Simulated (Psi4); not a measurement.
# AlClF2 (SMILES [F][Al]([F])[Cl]) at CCSD/def2-SVPD

What is the vertical singlet–triplet gap of AlClF2 at CCSD/def2-SVPD? 

The calculation is run with Psi4 1.11.

2 further runs of the same task are left out: 2 set aside as unsound or not needed.

## Step 1: The system as given

The species is AlClF2 (4 atoms), meant as a singlet with charge 0. As SMILES, `[F][Al]([F])[Cl]`. The shape is that of a PBE0-D4/def2-TZVP optimisation.

Bond lengths: F1–Al2 1.631 Å, Al2–F3 1.631 Å, Al2–Cl4 2.061 Å. Angles: F1–Al2–F3 119.0°, F1–Al2–Cl4 120.5°, F3–Al2–Cl4 120.5°.

## Step 2: The energy at CCSD/def2-SVPD

File alclf2.dat:

```
memory 2.2 GB

molecule m {
  F
  Al 1 1.630698
  F 2 1.630693 1 118.97296
  Cl 2 2.060827 3 120.5138 1 -179.98463
  symmetry c1
  no_reorient
  no_com
}

set {
  puream true
  e_convergence 1e-09
  d_convergence 1e-08
  scf_type pk
  num_frozen_docc 12
}

E, wfn = energy('ccsd/def2-SVPD', return_wfn=True)
```

Launch:

```
psi4 -n 1 alclf2.dat alclf2.out
```

alclf2.out (excerpt; [...] marks lines left out):

```text
[...]
  Running in c1 symmetry.
[...]
  Nuclear repulsion =  198.347941178733464
[...]
  Multiplicity = 1
[...]
  Nalpha       = 24
  Nbeta        = 24
[...]
    Number of basis functions: 97
[...]
   @RHF iter   1:  -900.06804285266389   -9.71648e-01   5.36235e-03 DIIS/ADIIS
[...]
   @RHF iter  10:  -900.16419481103662   -1.72804e-11   6.11663e-09 DIIS
[...]
    Orbital Energies [Eh]
    ---------------------
    Doubly Occupied:
       1A   -104.820426     2A    -58.562098     3A    -26.290404
       4A    -26.290402     5A    -10.582516     6A     -8.056871
       7A     -8.054942     8A     -8.054708     9A     -4.987156
      10A     -3.308050    11A     -3.306799    12A     -3.306276
      13A     -1.556160    14A     -1.546960    15A     -1.110213
      16A     -0.729940    17A     -0.695153    18A     -0.673715
      19A     -0.667427    20A     -0.654113    21A     -0.648912
      22A     -0.564713    23A     -0.500412    24A     -0.495777
[...]
  @RHF Final Energy:  -900.16419481103662
   => Energetics <=
    Nuclear Repulsion Energy =            198.3479411787334641
    One-Electron Energy =               -1646.0959923734724271
    Two-Electron Energy =                 547.5838563837023685
    Total Energy =                       -900.1641948110366229
[...]
 Multipole Moments:
 ------------------------------------------------------------------------------------
     Multipole            Electronic (a.u.)      Nuclear  (a.u.)        Total (a.u.)
 ------------------------------------------------------------------------------------
 L = 1.  Multiply by 2.5417464519 to convert [e a0] to [Debye]
 Dipole X            :         -0.0005525            0.0001855           -0.0003670
 Dipole Y            :         -0.8603455            1.0258532            0.1655077
 Dipole Z            :         -0.5070361            0.6045964            0.0975603
 Magnitude           :                                                    0.1921222
[...]
      * MP2 total energy                      = -900.758563157825847
[...]
      * CCSD total energy                     = -900.772916857407040
[...]
```

Wall time 3.1 min (1 thread of Intel Xeon at 2.50GHz (Skylake/Cascade Lake), shared host); peak memory 0.7 GiB.

## Step 3: The triplet, same level

File alclf2_ase.py:

```python
import numpy as np
from ase.calculators.psi4 import Psi4
from ase import Atoms

a = Atoms(['F', 'Al', 'F', 'Cl'], positions=[
    [0.997200, 0.721760, 1.149640],
    [0.069280, -0.050750, 0.053570],
    [0.273490, -1.653820, -0.164660],
    [-1.339980, 0.982810, -1.038560],
])
calc = Psi4(atoms=a, method='ccsd', basis='def2-SVPD', memory='2200MB', num_threads=1, charge=0, multiplicity=3, label='psi4-calc', reference='uhf')
calc.psi4.set_options({'puream': True, 'e_convergence': 1e-09, 'd_convergence': 1e-08, 'scf_type': 'pk', 'num_frozen_docc': 12, 'maxiter': 100})
a.calc = calc

print(f'energy: {a.get_potential_energy():.6f} eV')
```

Launch:

```
python alclf2_ase.py
```

psi4-calc.dat (excerpt; [...] marks lines left out):

```text
[...]
  Running in c1 symmetry.
[...]
  Nuclear repulsion =  198.347935170660406
[...]
  Multiplicity = 3
[...]
  Nalpha       = 25
  Nbeta        = 23
[...]
    Number of basis functions: 97
[...]
   @UHF iter   1:  -899.75174386009280   -6.55349e-01   5.88042e-03 ADIIS/DIIS
[...]
   @UHF iter  18:  -899.89946497279902   -5.02496e-11   5.44779e-09 DIIS
[...]
   @S^2 Observed:                2.010042431E+00
[...]
    Orbital Energies [Eh]
    ---------------------
    Alpha Occupied:
       1A   -104.997017     2A    -58.527993     3A    -26.257460
       4A    -26.257458     5A    -10.761345     6A     -8.251461
       7A     -8.229437     8A     -8.225863     9A     -4.959409
      10A     -3.277241    11A     -3.275047    12A     -3.272451
      13A     -1.528075    14A     -1.519019    15A     -1.307442
      16A     -0.736894    17A     -0.725269    18A     -0.686388
      19A     -0.669851    20A     -0.650783    21A     -0.636389
      22A     -0.626542    23A     -0.616432    24A     -0.615525
      25A     -0.187401
    Alpha Virtual:
[...]
  @UHF Final Energy:  -899.89946497279902
   => Energetics <=
    Nuclear Repulsion Energy =            198.3479351706604064
    One-Electron Energy =               -1644.1744495145812834
    Two-Electron Energy =                 545.9270493711219387
    Total Energy =                       -899.8994649727990236
  UHF NO Occupations:
  HONO-2 :   23  A 1.9965319
  HONO-1 :   24  A 1.0000000
[...]
 Multipole Moments:
 ------------------------------------------------------------------------------------
     Multipole            Electronic (a.u.)      Nuclear  (a.u.)        Total (a.u.)
 ------------------------------------------------------------------------------------
 L = 1.  Multiply by 2.5417464519 to convert [e a0] to [Debye]
 Dipole X            :         -0.6982067           -0.8142203           -1.5124269
 Dipole Y            :          0.5016681            0.5972125            1.0988807
 Dipole Z            :         -0.5222946           -0.6311056           -1.1534001
 Magnitude           :                                                    2.1966579
[...]
      * MP2 total energy                      = -900.478937053821369
[...]
      * CCSD total energy                     = -900.499410297484815
```

Standard output:

```text
energy: -24503.837068 eV
```

Run time: 7.6 min. Hardware: 1 thread of Intel Xeon at 2.50GHz (Skylake/Cascade Lake), shared host; peak memory 0.72 GiB.

## Step 4: Results

At CCSD/def2-SVPD, 12 core orbitals frozen:

```
                                                           quantity          value
                                              singlet: total energy  -900.77292 Eh
                       singlet: HOMO energy (Hartree–Fock orbitals)      -13.49 eV
                       singlet: LUMO energy (Hartree–Fock orbitals)        0.69 eV
                     singlet: HOMO–LUMO gap (Hartree–Fock orbitals)       14.18 eV
              singlet: correlation energy (12 core orbitals frozen)     -608.7 mEh
                                             singlet: T1 diagnostic          0.014
                                              triplet: total energy  -900.49941 Eh
triplet: HOMO energy (Hartree–Fock orbitals) (highest over α and β)       -5.10 eV
 triplet: LUMO energy (Hartree–Fock orbitals) (lowest over α and β)       -4.66 eV
              triplet: correlation energy (12 core orbitals frozen)     -599.9 mEh
                         triplet: ⟨S²⟩ of the reference determinant          2.010
                                             triplet: T1 diagnostic          0.027
                   vertical energy of the triplet above the singlet       7.442 eV
```

At this shape the triplet lies 7.44 eV (172 kcal/mol) above the singlet.
